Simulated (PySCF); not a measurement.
# C₃H₈FSi+: runs on many settings, part 2 of 2

PySCF 2.14.0. Atoms count from 0. The steps go on from the part before.

## Step 6: Ultraviolet spectrum: PBE0/6-31G*

Job settings and geometry (Å):

```
{"job": {"kind": "uv", "xc": "PBE0", "basis": "6-31G*", "nstates": 3, "ntriplets": 2, "tda": true, "scf": {"conv": 1e-15, "max_cycle": 98}}, "charge": 1, "multiplicity": 1}
C     -0.984458    -1.692111     0.049527
Si    -0.129865    -0.020500     0.006635
C     -0.848500     1.707259    -0.082889
C      1.786259    -0.094353     0.041574
F      2.256981     1.183302    -0.124723
H     -2.003027    -1.622010     0.430647
H     -1.050797    -2.128400    -0.948731
H     -0.445153    -2.407729     0.675298
H     -1.710637     1.761757    -0.749927
H     -1.181523     2.052147     0.898604
H     -0.096161     2.420902    -0.436608
H      2.210726    -0.698522    -0.768370
H      2.191766    -0.461255     0.991236
```

Level: TDA PBE0/6-31G*, vertical, gas phase, core orbitals frozen in the response.

What it wrote (excerpt; [...] marks lines left out):

```text
final grid: 100136 points
cycle   1  E = -507.7045926405  dE =  4.807e-01  |g| = 6.060e-01  |ddm| = 2.953e+00
cycle   2  E = -507.6551058188  dE =  4.949e-02  |g| = 8.200e-01  |ddm| = 1.206e+00
cycle   3  E = -507.7877257544  dE = -1.326e-01  |g| = 8.030e-02  |ddm| = 6.700e-01
cycle   4  E = -507.7888668381  dE = -1.141e-03  |g| = 2.940e-02  |ddm| = 8.237e-02
cycle   5  E = -507.7890793647  dE = -2.125e-04  |g| = 3.306e-03  |ddm| = 2.506e-02
cycle   6  E = -507.7890817214  dE = -2.357e-06  |g| = 1.344e-03  |ddm| = 4.315e-03
cycle   7  E = -507.7890822232  dE = -5.018e-07  |g| = 2.830e-04  |ddm| = 1.545e-03
cycle   8  E = -507.7890822435  dE = -2.031e-08  |g| = 7.343e-05  |ddm| = 2.936e-04
cycle   9  E = -507.7890822451  dE = -1.615e-09  |g| = 1.340e-05  |ddm| = 9.515e-05
cycle  10  E = -507.7890822451  dE = -4.866e-11  |g| = 6.476e-06  |ddm| = 1.829e-05
[... 64 cycles left out ...]
cycle  75  E = -507.7890822452  dE = -6.821e-13  |g| = 9.143e-13  |ddm| = 5.574e-13
cycle  76  E = -507.7890822452  dE =  4.547e-13  |g| = 3.723e-13  |ddm| = 6.552e-13
cycle  77  E = -507.7890822452  dE = -5.684e-13  |g| = 5.087e-13  |ddm| = 5.855e-13
cycle  78  E = -507.7890822452  dE =  5.684e-13  |g| = 7.807e-13  |ddm| = 3.565e-13
cycle  79  E = -507.7890822452  dE = -1.023e-12  |g| = 8.575e-13  |ddm| = 2.603e-13
cycle  80  E = -507.7890822452  dE =  2.274e-13  |g| = 5.783e-13  |ddm| = 3.234e-13
cycle  81  E = -507.7890822452  dE =  7.958e-13  |g| = 2.975e-13  |ddm| = 3.656e-13
cycle  82  E = -507.7890822452  dE = -9.095e-13  |g| = 2.121e-13  |ddm| = 3.582e-13
cycle  83  E = -507.7890822452  dE = -2.274e-13  |g| = 3.737e-13  |ddm| = 2.993e-13
cycle  84  E = -507.7890822452  dE =  0.000e+00  |g| = 3.960e-13  |ddm| = 2.058e-13
converged SCF energy = -507.7890822452

Static polarisability (au): isotropic 51.285, principal 38.798 55.682 59.375

Singlet excitations
state   eV       nm        f      main configurations
  1   4.1327    300.0   0.00107   H->L 0.99
  2   5.1980    238.5   0.02893   H-1->L 0.98
  3   5.5006    225.4   0.00052   H-2->L 0.99

Triplet excitations (Tamm-Dancoff, eV): 3.7269 4.9021
```

Wall time 27 s (1 thread of Arm Neoverse V2, shared host); peak memory 0.5 GiB.

Despite a needlessly tight threshold, the SCF converged in 84 cycles.

Frontier orbitals and where they lie:

```
orbital      eV                       atoms
 HOMO−3  -16.29  C2 37 %, F4 25 %, H10 10 %
 HOMO−2  -15.17  C2 34 %, C0 29 %, Si1 26 %
 HOMO−1  -14.35   F4 65 %, C3 16 %, H11 9 %
   HOMO  -13.63  F4 40 %, C3 23 %, Si1 18 %
   LUMO   -8.01                    Si1 82 %
 LUMO+1   -4.83  Si1 48 %, C2 19 %, C0 14 %
 LUMO+2   -3.55  Si1 40 %, C3 25 %, C0 12 %
```

With each of the 3 states as a Gaussian band of 0.4 eV half-width at 1/e, the curve within the window shown has maxima at 297 nm (ε 45), 239 nm (ε 1,200) L/(mol cm). Beyond the last state computed it falls off for lack of states. The curve at chosen wavelengths:

| nm | ε (L/mol/cm) |
| --- | --- |
| 214 | 133 |
| 219 | 312 |
| 225 | 642 |
| 230 | 935 |
| 236 | 1159 |
| 241 | 1164 |
| 247 | 977 |
| 252 | 739 |
| 258 | 462 |
| 263 | 284 |
| 269 | 149 |
| 274 | 88 |
| 280 | 55 |
| 285 | 46 |
| 291 | 44 |
| 296 | 44 |
| 302 | 44 |
| 307 | 41 |
| 313 | 36 |
| 318 | 31 |
| 324 | 24 |
| 329 | 19 |
| 335 | 14 |
| 340 | 10 |
| 346 | 7 |
| 351 | 5 |

Leading natural transition orbitals of singlet state 2: the hole lies on F4 65 %; H11, H12 about 13 % each; C3 8 %; the particle on Si1 67 %.

Leading natural transition orbitals of singlet state 1: the hole lies on F4 34 %; C3 20 %; Si1 19 %; the particle on Si1 68 %.

Ground-state properties from the same run:

| property | computed |
| --- | --- |
| polarisability (Å³) | 7.60 |
| HOMO–LUMO gap (eV) | 5.62 |
| −ε(HOMO) (eV) | 13.63 |

The fields below are evaluated on a grid from the run's orbitals.

Frontier orbitals at PBE0/6-31G*, with the share of their density that lies nearest to each atom:

| orbital | energy (eV) | lies on |
| --- | --- | --- |
| HOMO | -13.63 | F4 39 %; C3 19 %; Si1 17 % |
| LUMO | -8.01 | Si1 67 % |

ELF in a plane through or near 6 of the atoms.

Values, 10 rows by 14 columns:
```
0.00 0.00 0.00 0.00 0.00 0.00 0.00 0.00 0.00 0.00 0.00 0.00 0.00 0.00
0.00 0.00 0.00 0.00 0.00 0.00 0.00 0.00 0.00 0.00 0.00 0.00 0.00 0.00
0.00 0.00 0.00 0.01 0.23 0.64 0.19 0.00 0.01 0.20 0.18 0.00 0.00 0.00
0.00 0.00 0.01 0.14 0.53 0.86 0.40 0.08 0.15 0.90 0.87 0.16 0.00 0.00
0.00 0.00 0.31 0.98 0.98 0.44 0.79 0.10 0.89 0.21 0.56 0.23 0.01 0.00
0.00 0.00 0.06 0.67 0.39 0.27 0.11 0.57 0.65 0.58 0.76 0.43 0.03 0.00
0.00 0.00 0.00 0.08 0.72 0.45 0.67 0.81 0.15 0.02 0.13 0.05 0.00 0.00
0.00 0.00 0.00 0.15 0.81 0.78 0.39 0.80 0.34 0.01 0.00 0.00 0.00 0.00
0.00 0.00 0.00 0.00 0.19 0.11 0.05 0.17 0.05 0.00 0.00 0.00 0.00 0.00
0.00 0.00 0.00 0.00 0.00 0.00 0.00 0.00 0.00 0.00 0.00 0.00 0.00 0.00
```
The map spans 10.1 Å across and 9.8 Å up, centred on the molecule. Atoms in the plane (x, y in Å): C0 (1.9, 0.6), Si1 (0.0, 0.1), C2 (-1.5, 1.2), C3 (-0.3, -1.8), F4 (-1.6, -2.0), H10 (-2.4, 0.6).

On the surface of density 0.002 e/bohr³ the electrostatic potential runs from 2.59 V near F4 to 8.17 V near Si1.

## Step 7: Run by run: spin-spin couplings

Couplings (Hz), each a mean over the pairs like the one named, with basis size and wall time:

```
                      run   C3–F4  C3–H11  C0–H5  Si1–C3  C0–Si1  F4–H11  Si1–F4  functions   time
B3LYP/pcSseg-1 in acetone  -170.5   161.1  143.0   -54.5   -51.7    49.7   -35.3        132   17 s
                PBE0/MINI  -315.9    77.2   70.9   -12.5   -10.2    35.4     1.4         37  3.7 s
```

## Step 8: Results

What follows sums up all 2 parts.

| quantity | value |
| --- | --- |
| largest coupling of the table (B3LYP/pcSseg-1) | 1J(C,F) C3–F4, -170.5 Hz |
| lowest singlet (PBE0/6-31G*) | 4.13 eV (300 nm), f = 0.001 |
| brightest single state of those computed | state 2, 5.20 eV, f = 0.029 |
| lowest triplet | 3.73 eV |
| range of J(C3,F4), mean over like pairs | -315.9 to -170.5 Hz |
| property runs in this session | 5, of which 1 failed and 2 gave unsound results |

**Reading.** Single values in the summary come from the first run of each kind that ended normally (B3LYP/pcSseg-1; PBE0/6-31G*), which need not be the best level. Of the pairs tabulated at B3LYP/pcSseg-1, C3–F4 couples most strongly (-170.5 Hz; Fermi contact -227.8 Hz). Couplings across rotatable bonds belong to this one conformer; where others are populated, the observed values are averages. The first singlet state (HOMO→LUMO 0.99) lies at 4.13 eV and is weak; of the 3 states computed, the strongest absorption comes from state 2 at 5.20 eV. The lowest triplet lies 0.41 eV below the lowest singlet. By nearest atom (PBE0/6-31G*), the HOMO sits on F4 39 %; C3 19 % and the LUMO on Si1 67 %. The coupling C3–F4, as a mean over pairs of its kind, runs from -315.9 Hz (PBE0/MINI) to -170.5 Hz (B3LYP/pcSseg-1 in acetone). Couplings from bases without tight functions are rough.
